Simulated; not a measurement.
# Hf2O3: a trial structure relaxed, part 2 of 3

Aim: relax Hf2O3 from this start, A-type sesquioxide type (P-3m1, No. 164), and see where it ends.

DFT PBE, scalar-relativistic, plane waves, PAW. The steps go on from the part before.

## Step 3: A loose first relaxation

input.yaml: that of step 2 with these lines changed.

```diff
@@ -24 +24,6 @@
   eigenvalues: true
+relax:
+  adjacent_minimum: "off"
+  f_tol: 0.04
+  max_steps: 70
+  cell: { stress_tol: 0.4 }
```

Launch:

```sh
dft run input.yaml --threads 1 --pin off --max-ram 2560MiB --backend cpu --events-out ev --progress --plain --runs-dir out
```

Standard output:

```text
Warning: RAYON_NUM_THREADS=1 ignored (pool sized by the plan → 1); use --threads N
Engine: dft, aarch64-unknown-linux-gnu
[... 4 set-up lines as earlier in the session ...]
  parameter kappa = 0.804
  parameter beta = 0.06672455060314922
  exchange = pbe_x(kappa = kappa, mu = beta*pi^2/3)
  correlation = pbe_c(beta = beta)
Crystal: 5 atoms, lattice volume = 60.397 Å³
Basis set: ecut = 420 eV, 1153 PW (Γ), exchange–correlation on 48×48×80 points (8 copies of the dense FFT grid, shifted against one another)
Bands: 42, of which v1, the nominal top of the filled ones, is band 35 counted from 1 (34 counted from 0)
[... 2 set-up lines as earlier in the session ...]
k-points: 24 of 144
Non-local potential: Hf, projectors of the file, l = 0: 3, l = 1: 2, l = 2: 2, l = 3: 3
Non-local potential: O, projectors of the file, l = 0: 2, l = 1: 2, l = 2: 1
PAW form: soft (Blöchl's): semilocal exchange-correlation on the pseudo side does not see the compensation charge
PAW one-centre angular grid: Hf, 590 points (default); XC on 64 Gauss nodes
PAW one-centre angular grid: O, 110 points (default); XC on 64 Gauss nodes
Initial density: superposition of atomic densities (neutral atoms: chi_scale 0, normalization atom), corrected by the library's trained network
Initial wavefunctions: pseudopotential atomic-orbital guess
Functional: x = pbe(κ = 0.804, μ = 0.2195149727645171), c = pbe(β = 0.06672455060314922)
SCF iter   1: F=—  HF=-33150.694476 eV  |F-HF|=—  |Δ(HF+E_count)|=         —  Δρ=9.09e-3  dr2=5.42e-2  ethr=1.77e-3  ⟨swp⟩=4.6  Hψ=3090  notcnv=0
preconditioner: auto → Kerker (q_TF=auto, 2.796 Å⁻¹)  [metal: Δε(μ)=0.040 eV  Ē_g=17.808 eV  σ=0.100 eV  W_gap=0.22  n_scr=22 (ndim 8)  ℏωp=38.8 eV  f_vac=0.000  D(μ)=3.66/eV (n_scr^D=34)]
SCF iter   2: F=—  HF=-33150.688080 eV  |F-HF|=—  |Δ(HF+E_count)|=   6.40e-3  Δρ=4.54e-3  dr2=1.70e-2  ethr=7.74e-5  ⟨swp⟩=1.5  Hψ=1218  notcnv=0
SCF iter   3: F=—  HF=-33150.686163 eV  |F-HF|=—  |Δ(HF+E_count)|=   1.92e-3  Δρ=1.65e-3  dr2=3.44e-3  ethr=2.43e-5  ⟨swp⟩=2.0  Hψ=1135  notcnv=0
SCF iter   4: F=—  HF=-33150.686059 eV  |F-HF|=—  |Δ(HF+E_count)|=   1.05e-4  Δρ=6.88e-4  dr2=5.46e-4  ethr=4.92e-6  ⟨swp⟩=2.0  Hψ=1538  notcnv=0
SCF iter   5: F=—  HF=-33150.685775 eV  |F-HF|=—  |Δ(HF+E_count)|=   2.84e-4  Δρ=4.17e-4  dr2=2.06e-4  ethr=7.80e-7  ⟨swp⟩=2.0  Hψ=1807  notcnv=0
SCF iter   6: F=—  HF=-33150.685754 eV  |F-HF|=—  |Δ(HF+E_count)|=   2.03e-5  Δρ=1.48e-4  dr2=3.34e-5  ethr=2.94e-7  ⟨swp⟩=2.0  Hψ=1517  notcnv=0
SCF iter   7: F=—  HF=-33150.685642 eV  |F-HF|=—  |Δ(HF+E_count)|=   1.12e-4  Δρ=5.58e-5  dr2=3.65e-6  ethr=4.77e-8  ⟨swp⟩=2.0  Hψ=1192  notcnv=0
SCF iter   8: F=—  HF=-33150.685642 eV  |F-HF|=—  |Δ(HF+E_count)|=   3.55e-7  Δρ=1.71e-5  dr2=3.01e-7  ethr=5.22e-9  ⟨swp⟩=2.2  Hψ=1371  notcnv=0
SCF iter   9: F=-33150.685642 eV  HF=-33150.685642 eV  |F-HF|=2.86e-9  |Δ(HF+E_count)|=   3.93e-8  Δρ=5.31e-6  dr2=1.96e-8  ethr=1.43e-10  ⟨swp⟩=8.5  Hψ=4336  notcnv=0
SCF 1 converged in 9 iterations: F = -33150.685642 eV  dr2 = 1.96e-8
relax step   1: F+E_penalty+E_count = -33150.68564194 eV  Δ(F+E_penalty+E_count) = +0.000e0 eV  max|allowed force component| = 9.709e-1 eV/Å  Δτ_max = 0.0000 Å  P = -3.222 GPa  Ω = 60.397 Å³  (9 SCF iters, dr2 threshold 1.00e-7 eV, accepted)
Crystal: 5 atoms, lattice volume = 57.035 Å³
Basis set: ecut = 420 eV, 1103 PW (Γ), exchange–correlation on 48×48×80 points (8 copies of the dense FFT grid, shifted against one another)
Initial density: handed on by an earlier stage of this run
Initial wavefunctions: those handed on with the density
iter 1 solved again at ethr=7.46e-4 eV; its pass at ethr=3.10e-3 eV (dr2=5.22e-1 eV) is discarded
SCF iter   1: F=—  HF=-33150.914031 eV  |F-HF|=—  |Δ(HF+E_count)|=         —  Δρ=2.44e-2  dr2=5.32e-1  ethr=7.46e-4  ⟨swp⟩=1.0  Hψ=5025  notcnv=0
preconditioner: auto → LDOS  [insulator: Δε(μ)=0.113 eV  Ē_g=17.940 eV  σ=0.100 eV  W_gap=0.57  n_scr=22 (ndim 8)  ℏωp=39.9 eV  f_vac=0.019  D(μ)=1.96/eV (n_scr^D=22)  ε∞_Penn≈6.0  β→1.0]
SCF iter   2: F=—  HF=-33150.850107 eV  |F-HF|=—  |Δ(HF+E_count)|=   6.39e-2  Δρ=1.78e-2  dr2=2.77e-1  ethr=7.46e-4  ⟨swp⟩=3.9  Hψ=2186  notcnv=0
SCF iter   3: F=—  HF=-33150.784383 eV  |F-HF|=—  |Δ(HF+E_count)|=   6.57e-2  Δρ=3.43e-3  dr2=8.06e-3  ethr=3.96e-4  ⟨swp⟩=3.0  Hψ=2216  notcnv=0  defer=46
SCF iter   4: F=—  HF=-33150.783033 eV  |F-HF|=—  |Δ(HF+E_count)|=   1.35e-3  Δρ=1.06e-3  dr2=5.53e-4  ethr=1.15e-5  ⟨swp⟩=2.0  Hψ=1880  notcnv=0  defer=46
SCF iter   5: F=—  HF=-33150.783151 eV  |F-HF|=—  |Δ(HF+E_count)|=   1.18e-4  Δρ=3.36e-4  dr2=4.57e-5  ethr=7.90e-7  ⟨swp⟩=2.0  Hψ=1737  notcnv=0  defer=46
SCF iter   6: F=—  HF=-33150.783151 eV  |F-HF|=—  |Δ(HF+E_count)|=   2.47e-7  Δρ=9.33e-5  dr2=3.18e-6  ethr=6.53e-8  ⟨swp⟩=2.0  Hψ=1662  notcnv=0  defer=46
SCF iter   7: F=-33150.783150 eV  HF=-33150.783150 eV  |F-HF|=8.19e-8  |Δ(HF+E_count)|=   6.17e-7  Δρ=3.45e-5  dr2=2.69e-7  ethr=7.14e-10  ⟨swp⟩=11.3  Hψ=5548  notcnv=0
SCF 2 converged in 7 iterations: F = -33150.783150 eV  dr2 = 2.69e-7
relax step   2: F+E_penalty+E_count = -33150.78315015 eV  Δ(F+E_penalty+E_count) = -9.751e-2 eV  max|allowed force component| = 1.741e-1 eV/Å  Δτ_max = 0.1005 Å  P = +5.361 GPa  Ω = 57.035 Å³  energy of the carried Pulay correction = +1.441e-2 eV  (7 SCF iters, dr2 threshold 5.00e-7 eV, accepted)
Crystal: 5 atoms, lattice volume = 58.616 Å³
Basis set: ecut = 420 eV, 1139 PW (Γ), exchange–correlation on 48×48×80 points (8 copies of the dense FFT grid, shifted against one another)
iter 1 solved again at ethr=6.95e-5 eV; its pass at ethr=3.10e-3 eV (dr2=4.87e-2 eV) is discarded
SCF iter   1: F=—  HF=-33150.814109 eV  |F-HF|=—  |Δ(HF+E_count)|=         —  Δρ=6.82e-3  dr2=4.89e-2  ethr=6.95e-5  ⟨swp⟩=1.0  Hψ=4880  notcnv=0
preconditioner: auto → LDOS  [metal: Δε(μ)=0.081 eV  Ē_g=17.869 eV  σ=0.100 eV  W_gap=0.43  n_scr=22 (ndim 8)  ℏωp=39.4 eV  f_vac=0.032  D(μ)=2.50/eV (n_scr^D=22)  β→1.0]
SCF iter   2: F=—  HF=-33150.807189 eV  |F-HF|=—  |Δ(HF+E_count)|=   6.92e-3  Δρ=5.25e-3  dr2=2.06e-2  ethr=6.95e-5  ⟨swp⟩=2.8  Hψ=2018  notcnv=0
SCF iter   3: F=—  HF=-33150.802592 eV  |F-HF|=—  |Δ(HF+E_count)|=   4.60e-3  Δρ=1.22e-3  dr2=1.20e-3  ethr=2.95e-5  ⟨swp⟩=2.0  Hψ=1974  notcnv=0  defer=2
SCF iter   4: F=—  HF=-33150.802384 eV  |F-HF|=—  |Δ(HF+E_count)|=   2.08e-4  Δρ=3.25e-4  dr2=7.92e-5  ethr=1.72e-6  ⟨swp⟩=2.1  Hψ=1788  notcnv=0  defer=2
SCF iter   5: F=—  HF=-33150.802350 eV  |F-HF|=—  |Δ(HF+E_count)|=   3.37e-5  Δρ=1.32e-4  dr2=5.89e-6  ethr=1.13e-7  ⟨swp⟩=2.0  Hψ=1833  notcnv=0  defer=2
SCF iter   6: F=—  HF=-33150.802346 eV  |F-HF|=—  |Δ(HF+E_count)|=   4.34e-6  Δρ=4.04e-5  dr2=5.25e-7  ethr=8.41e-9  ⟨swp⟩=2.1  Hψ=1872  notcnv=0  defer=2
SCF iter   7: F=-33150.802346 eV  HF=-33150.802346 eV  |F-HF|=5.13e-8  |Δ(HF+E_count)|=   2.89e-7  Δρ=1.49e-5  dr2=6.08e-8  ethr=7.14e-10  ⟨swp⟩=6.1  Hψ=4408  notcnv=0
SCF 3 converged in 7 iterations: F = -33150.802346 eV  dr2 = 6.08e-8
relax step   3: F+E_penalty+E_count = -33150.80234607 eV  Δ(F+E_penalty+E_count) = -1.920e-2 eV  max|allowed force component| = 2.375e-1 eV/Å  Δτ_max = 0.0270 Å  P = +0.092 GPa  Ω = 58.616 Å³  energy of the carried Pulay correction = +7.533e-3 eV  (7 SCF iters, dr2 threshold 5.00e-7 eV, accepted)
[... from here on, the SCF cycles and remarks between the steps are left out ...]
relax step   4: F+E_penalty+E_count = -33150.80707734 eV  Δ(F+E_penalty+E_count) = -4.731e-3 eV  max|allowed force component| = 1.320e-1 eV/Å  Δτ_max = 0.0088 Å  P = +0.012 GPa  Ω = 58.613 Å³  energy of the carried Pulay correction = +7.545e-3 eV  (6 SCF iters, dr2 threshold 5.00e-7 eV, accepted)
relax step   5: F+E_penalty+E_count = -33150.81791488 eV  Δ(F+E_penalty+E_count) = -1.084e-2 eV  max|allowed force component| = 2.323e-1 eV/Å  Δτ_max = 0.0523 Å  P = -0.826 GPa  Ω = 58.852 Å³  energy of the carried Pulay correction = +6.524e-3 eV  (7 SCF iters, dr2 threshold 5.00e-7 eV, accepted)
relax step   6: F+E_penalty+E_count = -33150.82524862 eV  Δ(F+E_penalty+E_count) = -7.334e-3 eV  max|allowed force component| = 5.760e-1 eV/Å  Δτ_max = 0.0408 Å  P = -1.330 GPa  Ω = 58.988 Å³  energy of the carried Pulay correction = +5.944e-3 eV  (6 SCF iters, dr2 threshold 5.00e-7 eV, accepted)
relax step   7: F+E_penalty+E_count = -33150.84949929 eV  Δ(F+E_penalty+E_count) = -2.425e-2 eV  max|allowed force component| = 5.404e-1 eV/Å  Δτ_max = 0.0047 Å  P = -0.620 GPa  Ω = 58.905 Å³  energy of the carried Pulay correction = +6.299e-3 eV  (5 SCF iters, dr2 threshold 5.00e-7 eV, accepted)
relax step   8: F+E_penalty+E_count = -33150.86310378 eV  Δ(F+E_penalty+E_count) = -1.360e-2 eV  max|allowed force component| = 5.171e-1 eV/Å  Δτ_max = 0.0686 Å  P = +3.417 GPa  Ω = 58.543 Å³  energy of the carried Pulay correction = +7.848e-3 eV  (7 SCF iters, dr2 threshold 5.00e-7 eV, accepted)
relax step   9: F+E_penalty+E_count = -33150.89443681 eV  Δ(F+E_penalty+E_count) = -3.133e-2 eV  max|allowed force component| = 3.137e-1 eV/Å  Δτ_max = 0.0282 Å  P = +0.835 GPa  Ω = 59.297 Å³  energy of the carried Pulay correction = +4.626e-3 eV  (6 SCF iters, dr2 threshold 5.00e-7 eV, accepted)
relax step  10: F+E_penalty+E_count = -33150.90042880 eV  Δ(F+E_penalty+E_count) = -5.992e-3 eV  max|allowed force component| = 9.533e-2 eV/Å  Δτ_max = 0.0268 Å  P = +0.065 GPa  Ω = 59.423 Å³  energy of the carried Pulay correction = +4.094e-3 eV  (7 SCF iters, dr2 threshold 5.00e-7 eV, accepted)
relax step  11: F+E_penalty+E_count = -33150.90129762 eV  Δ(F+E_penalty+E_count) = -8.688e-4 eV  max|allowed force component| = 4.009e-2 eV/Å  Δτ_max = 0.0050 Å  P = +0.011 GPa  Ω = 59.555 Å³  energy of the carried Pulay correction = +3.537e-3 eV  (5 SCF iters, dr2 threshold 5.00e-7 eV, accepted)
relax step  12: F+E_penalty+E_count = -33150.90095562 eV  Δ(F+E_penalty+E_count) = +3.420e-4 eV  max|allowed force component| = 1.478e-2 eV/Å  Δτ_max = 0.0138 Å  P = -0.028 GPa  Ω = 59.783 Å³  energy of the carried Pulay correction = +2.572e-3 eV  (6 SCF iters, dr2 threshold 1.00e-7 eV, accepted)
relax step  13: F+E_penalty+E_count = -33150.92387544 eV  Δ(F+E_penalty+E_count) = -2.292e-2 eV  max|allowed force component| = 1.142e-2 eV/Å  Δτ_max = 0.0000 Å  P = +0.417 GPa  Ω = 59.783 Å³  stress off target by 1.80e0 GPa  SCF on the basis re-selected at this cell (its energy is not comparable with the rows above)  (6 SCF iters)
relax step  14: F+E_penalty+E_count = -33150.94957694 eV  Δ(F+E_penalty+E_count) = -2.570e-2 eV  max|allowed force component| = 1.425e-1 eV/Å  Δτ_max = 0.0486 Å  P = +1.274 GPa  Ω = 60.492 Å³  energy of the carried Pulay correction = -2.632e-3 eV  (6 SCF iters, dr2 threshold 5.00e-7 eV, accepted)
relax step  15: F+E_penalty+E_count = -33150.95782961 eV  Δ(F+E_penalty+E_count) = -8.253e-3 eV  max|allowed force component| = 6.709e-2 eV/Å  Δτ_max = 0.0656 Å  P = +2.000 GPa  Ω = 61.959 Å³  energy of the carried Pulay correction = -8.322e-3 eV  (6 SCF iters, dr2 threshold 5.00e-7 eV, accepted)
relax step  16: F+E_penalty+E_count = -33150.95774116 eV  Δ(F+E_penalty+E_count) = +8.845e-5 eV  max|allowed force component| = 1.375e-1 eV/Å  Δτ_max = 0.0122 Å  P = -0.518 GPa  Ω = 62.563 Å³  energy of the carried Pulay correction = -1.082e-2 eV  (6 SCF iters, dr2 threshold 5.00e-7 eV, accepted)
relax step  17: F+E_penalty+E_count = -33150.96035665 eV  Δ(F+E_penalty+E_count) = -2.615e-3 eV  max|allowed force component| = 3.564e-2 eV/Å  Δτ_max = 0.0096 Å  P = -0.112 GPa  Ω = 62.471 Å³  energy of the carried Pulay correction = -1.041e-2 eV  (5 SCF iters, dr2 threshold 5.00e-7 eV, accepted)
relax step  18: F+E_penalty+E_count = -33150.99311914 eV  Δ(F+E_penalty+E_count) = -3.276e-2 eV  max|allowed force component| = 3.693e-2 eV/Å  Δτ_max = 0.0000 Å  P = +0.591 GPa  Ω = 62.471 Å³  stress off target by 1.78e0 GPa  SCF on the basis re-selected at this cell (its energy is not comparable with the rows above)  (6 SCF iters)
relax step  19: F+E_penalty+E_count = -33151.00062816 eV  Δ(F+E_penalty+E_count) = -7.509e-3 eV  max|allowed force component| = 4.283e-2 eV/Å  Δτ_max = 0.0223 Å  P = +0.252 GPa  Ω = 63.335 Å³  energy of the carried Pulay correction = -3.433e-3 eV  (6 SCF iters, dr2 threshold 5.00e-7 eV, accepted)
relax step  20: F+E_penalty+E_count = -33150.99851277 eV  Δ(F+E_penalty+E_count) = +2.115e-3 eV  max|allowed force component| = 1.505e-1 eV/Å  Δτ_max = 0.0506 Å  P = +0.307 GPa  Ω = 64.865 Å³  energy of the carried Pulay correction = -9.398e-3 eV  (6 SCF iters, dr2 threshold 5.00e-7 eV, accepted)
relax step  21: F+E_penalty+E_count = -33151.00074034 eV  Δ(F+E_penalty+E_count) = -2.228e-3 eV  max|allowed force component| = 1.271e-2 eV/Å  Δτ_max = 0.0115 Å  P = -0.001 GPa  Ω = 64.641 Å³  energy of the carried Pulay correction = -8.534e-3 eV  (5 SCF iters, dr2 threshold 5.00e-7 eV, accepted)
relax step  22: F+E_penalty+E_count = -33151.01488907 eV  Δ(F+E_penalty+E_count) = -1.415e-2 eV  max|allowed force component| = 1.545e-2 eV/Å  Δτ_max = 0.0000 Å  P = +0.338 GPa  Ω = 64.641 Å³  stress off target by 7.70e-1 GPa  SCF on the basis re-selected at this cell (its energy is not comparable with the rows above)  (6 SCF iters)
relax step  23: F+E_penalty+E_count = -33151.01457452 eV  Δ(F+E_penalty+E_count) = +3.145e-4 eV  max|allowed force component| = 4.199e-3 eV/Å  Δτ_max = 0.0251 Å  P = +0.171 GPa  Ω = 65.594 Å³  energy of the carried Pulay correction = -3.886e-3 eV  (6 SCF iters, dr2 threshold 5.00e-7 eV, accepted)
relax step  24: F+E_penalty+E_count = -33151.01273579 eV  Δ(F+E_penalty+E_count) = +1.839e-3 eV  max|allowed force component| = 5.193e-3 eV/Å  Δτ_max = 0.0137 Å  P = +0.061 GPa  Ω = 66.125 Å³  energy of the carried Pulay correction = -6.221e-3 eV  (7 SCF iters, accepted)
iter 1 solved again at ethr=8.14e-8 eV; its pass at ethr=3.10e-3 eV (dr2=5.70e-5 eV) is discarded
SCF iter   1: F=—  HF=-33151.020026 eV  |F-HF|=—  |Δ(HF+E_count)|=         —  Δρ=3.12e-4  dr2=7.84e-6  ethr=8.14e-8  ⟨swp⟩=4.1  Hψ=6502  notcnv=0
preconditioner: auto → LDOS  [insulator: Δε(μ)=0.138 eV  Ē_g=17.737 eV  σ=0.100 eV  W_gap=0.65  n_scr=24 (ndim 8)  ℏωp=37.1 eV  f_vac=0.140  D(μ)=0.92/eV (n_scr^D=2)  ε∞_Penn≈5.4  β→1.0]
SCF iter   2: F=—  HF=-33151.020206 eV  |F-HF|=—  |Δ(HF+E_count)|=   1.80e-4  Δρ=1.41e-4  dr2=9.61e-6  ethr=1.12e-8  ⟨swp⟩=2.2  Hψ=1857  notcnv=0
SCF iter   3: F=—  HF=-33151.020213 eV  |F-HF|=—  |Δ(HF+E_count)|=   6.93e-6  Δρ=5.96e-5  dr2=2.08e-6  ethr=1.12e-8  ⟨swp⟩=2.0  Hψ=1850  notcnv=0
SCF iter   4: F=—  HF=-33151.020208 eV  |F-HF|=—  |Δ(HF+E_count)|=   4.77e-6  Δρ=1.89e-5  dr2=1.94e-7  ethr=2.97e-9  ⟨swp⟩=2.0  Hψ=1599  notcnv=0
SCF iter   5: F=—  HF=-33151.020208 eV  |F-HF|=—  |Δ(HF+E_count)|=   3.97e-8  Δρ=1.62e-6  dr2=1.50e-9  ethr=4.57e-12  ⟨swp⟩=6.1  Hψ=5870  notcnv=0
SCF iter   6: F=-33151.020208 eV  HF=-33151.020208 eV  |F-HF|=2.18e-11  |Δ(HF+E_count)|=   1.10e-9  Δρ=3.32e-7  dr2=4.23e-11  ethr=2.14e-12  ⟨swp⟩=5.0  Hψ=3810  notcnv=0
SCF 25 converged in 6 iterations: F = -33151.020208 eV  dr2 = 4.23e-11
relax step  25: F+E_penalty+E_count = -33151.02020777 eV  Δ(F+E_penalty+E_count) = -7.472e-3 eV  max|allowed force component| = 4.133e-3 eV/Å  Δτ_max = 0.0000 Å  P = +0.131 GPa  Ω = 66.125 Å³  stress off target by 3.21e-1 GPa  SCF on the basis re-selected at this cell (its energy is not comparable with the rows above)  (6 SCF iters)
basis re-selected at this cell: Δ(F+E_penalty+E_count) = -7.472e-3 eV, ΔP = +0.070 GPa vs the last step (what re-selecting the basis moved, of the pressure what is left beyond the Pulay correction that the steps carried, after the strain that the cell walked since its last selection, with what the two solves' SCF thresholds leave and, on support functions, any second-order correction that the steps lacked; it is no measure of the basis error at this ecutwfc). This SCF's stress stands 3.21e-1 GPa from its target on what of the cell is left free (relax.cell.stress_tol is 4.00e-1 GPa) and its largest allowed force component is 4.13e-3 eV/Å (relax.f_tol is 4.00e-2 eV/Å): within both
SCF converged after 6 iterations
Free energy (F): -33151.020208 eV
Harris-Foulkes:  -33151.020208 eV  (|F-HF|=2.18e-11)
Internal energy: -33151.015597 eV  (E = F + TS)
E sigma→0 (E₀):  -33151.017902 eV
Entropy (-TS):   -0.004611 eV (-0.922 meV/atom)
Fermi energy:    17.610703 eV
--- Per-component energies (eV) ---
  E_band       = -45.555841
  E_kinetic    = 1372.282319
  E_local      = -13681.554896  (includes V_loc(G=0)·N_el)
  E_nonlocal   = -2344.014690
  E_hartree    = 6339.631046
  E_xc         = -821.557761
  E_vxc        = -815.343113  (∫ρ·V_xc dr)
  E_paw        = -14327.518475  (= ΣΔE_a)
  E_vpaw       = 2743.805338  (= ΣTr[D̂ρ^β])
  E_aug_tail   = 0.007330  (compensation charges beyond the density's cutoff)
  E_ewald      = -9688.290469
  E_smearing   = -0.004611  (= −TS)
  E_closure    = 0.000000  (closes the sum)
  Σ components = -33151.020208   (vs F -33151.020208, Δ=0.00e0)
--- Forces (eV/Å), atoms counted from 1 ---
  atom   1  Hf     0.00000000    -0.00000000     0.00413316
  atom   2  Hf     0.00000000     0.00000000    -0.00413316
  atom   3  O     -0.00000000    -0.00000000     0.00000000
  atom   4  O      0.00000000     0.00000000    -0.00247012
  atom   5  O      0.00000000     0.00000000     0.00247012
  max |Σ_I F_I| component: 2.10e-30 eV/Å
--- Stress (GPa, compression-positive) ---
        0.036139       0.000000       0.000000
        0.000000       0.036139      -0.000000
        0.000000      -0.000000       0.320533
  P = ⅓ Tr σ = 0.1309 GPa (1.309 kbar)
--- Band table (eV; the first three rows and the last of 24) ---
  k-point 0: bands = ["-46.1976", "-46.1733", "-15.2091", "-14.7846", "-14.7603", "-14.7603", "-14.7208", "-14.7208", "-4.5984", "-2.8535", "-2.6535", "3.8828", "3.8828", "3.9105", "3.9150", "3.9150", "3.9297", "3.9347", "3.9581", "3.9581", "3.9759", "3.9759", "3.9771", "3.9785", "4.0138", "8.7892", "9.3561", "9.3561", "10.5953", "10.9545", "10.9545", "12.2122", "12.2122", "12.7110", "16.6212", "17.5197", "17.5197", "18.7326", "19.5432", "19.5432", "19.8490", "21.6566"]
  k-point 1: bands = ["-46.1976", "-46.1733", "-15.2061", "-14.7881", "-14.7602", "-14.7602", "-14.7209", "-14.7209", "-4.5841", "-2.9474", "-2.5721", "3.8826", "3.8826", "3.9086", "3.9150", "3.9150", "3.9271", "3.9352", "3.9583", "3.9583", "3.9759", "3.9759", "3.9771", "3.9785", "4.0207", "8.6541", "9.3458", "9.3458", "10.9560", "10.9879", "10.9879", "12.1863", "12.1863", "12.4014", "16.7178", "17.5406", "17.5406", "18.9428", "19.5069", "19.5069", "20.0230", "20.9040"]
  k-point 2: bands = ["-46.1976", "-46.1733", "-15.2031", "-14.7916", "-14.7601", "-14.7601", "-14.7210", "-14.7210", "-4.5693", "-3.0131", "-2.5193", "3.8825", "3.8825", "3.9066", "3.9149", "3.9149", "3.9257", "3.9353", "3.9585", "3.9585", "3.9759", "3.9759", "3.9771", "3.9785", "4.0272", "8.5421", "9.3358", "9.3358", "11.0225", "11.0225", "11.6836", "11.7092", "12.1584", "12.1584", "16.7936", "17.5618", "17.5618", "19.4715", "19.4715", "19.5024", "19.8912", "20.3222"]
  k-point 23: bands = ["-46.1532", "-46.1532", "-15.2636", "-15.2636", "-15.2279", "-15.0382", "-14.7973", "-14.7973", "-4.0402", "-2.4161", "-2.4161", "3.9007", "3.9007", "3.9286", "3.9286", "3.9370", "3.9420", "3.9420", "3.9441", "3.9573", "3.9622", "3.9622", "3.9664", "3.9813", "3.9813", "8.9066", "8.9066", "9.7135", "10.6736", "10.9438", "11.6784", "11.6784", "12.1156", "12.1156", "17.8443", "18.1891", "18.1891", "19.2046", "20.1821", "20.1821", "20.8668", "22.6872"]
--- Relaxed structure (21 steps of the walk, 21 accepted, 4 SCFs on fresh bases) ---
  F+E_penalty+E_count = -33151.02020777 eV   max|allowed force component| = 4.133e-3 eV/Å   (the final SCF, on the basis selected at the relaxed cell)
  cell:  # Å, volume = 66.1246 Å³
    - [3.2951433671121766, 1.8134636862788554e-32, 5.812383609868145e-34]
    - [-1.6475716835560883, 2.853677865030938, 9.172490246940845e-32]
    - [-1.4468999605531147e-32, 1.5409484579890676e-31, 7.032081651248968]
  atoms:
    - { symbol: Hf, position: [0.33333333333333337, 0.6666666666666667, 0.1869550247599458] }
    - { symbol: Hf, position: [0.6666666666666666, 0.33333333333333337, 0.8130449752400539] }
    - { symbol: O, position: [-1.2242814107010006e-33, 3.363660864237406e-34, 4.3157963648046734e-20] }
    - { symbol: O, position: [0.33333333333333337, 0.6666666666666667, 0.683351936259212] }
    - { symbol: O, position: [0.6666666666666666, 0.33333333333333337, 0.3166480637407879] }
```

Run time: 2.8 min. Hardware: 1 thread of Arm Neoverse N1, shared host; peak memory 0.37 GiB.

Step by step:

```csv
step,energy from step 1 (eV/cell),largest force component (eV/Å),pressure (GPa),volume (Å³)
1,0.0000,0.9709,-3.22,60.40
2,-0.0975,0.1741,5.36,57.04
3,-0.1167,0.2375,0.09,58.62
4,-0.1214,0.1320,0.01,58.61
5,-0.1323,0.2323,-0.83,58.85
6,-0.1396,0.5760,-1.33,58.99
7,-0.1639,0.5404,-0.62,58.90
8,-0.1775,0.5171,3.42,58.54
9,-0.2088,0.3137,0.84,59.30
10,-0.2148,0.0953,0.07,59.42
11,-0.2157,0.0401,0.01,59.55
12,-0.2153,0.0148,-0.03,59.78
13,-0.2382,0.0114,0.42,59.78
14,-0.2639,0.1425,1.27,60.49
15,-0.2722,0.0671,2.00,61.96
16,-0.2721,0.1375,-0.52,62.56
17,-0.2747,0.0356,-0.11,62.47
18,-0.3075,0.0369,0.59,62.47
19,-0.3150,0.0428,0.25,63.34
20,-0.3129,0.1505,0.31,64.86
21,-0.3151,0.0127,0.00,64.64
22,-0.3292,0.0154,0.34,64.64
23,-0.3289,0.0042,0.17,65.59
24,-0.3271,0.0052,0.06,66.12
25,-0.3346,0.0041,0.13,66.12
```

Step 1 is the start. Steps 13, 18, 22, 25 each repeat the geometry before them on a plane-wave basis chosen anew, so the energy can jump there without any move. The walk judges its steps with a correction for the finite basis (Pulay term) that this column leaves out, so accepted steps can climb here and lower ones be refused.

|  | before | after | change |
| --- | --- | --- | --- |
| a (Å) | 3.552 | 3.295 | -7.2 % |
| b (Å) | 3.552 | 3.295 | -7.2 % |
| c (Å) | 5.527 | 7.032 | +27.2 % |
| volume (Å³/atom) | 12.08 | 13.22 | +9.5 % |
| shortest distance (Å) | 2.139 | 2.110 | -1.4 % |
| space group (0.01 Å) | P-3m1 | P-3m1 | same |

The end holds layers, chains or molecules that no bond joins, and this functional has no dispersion term, so the space between them comes out too large.

The run keeps the 12 symmetry operations of the start, so it could not have lowered the symmetry.

(Part 2 of 3 ends here.)
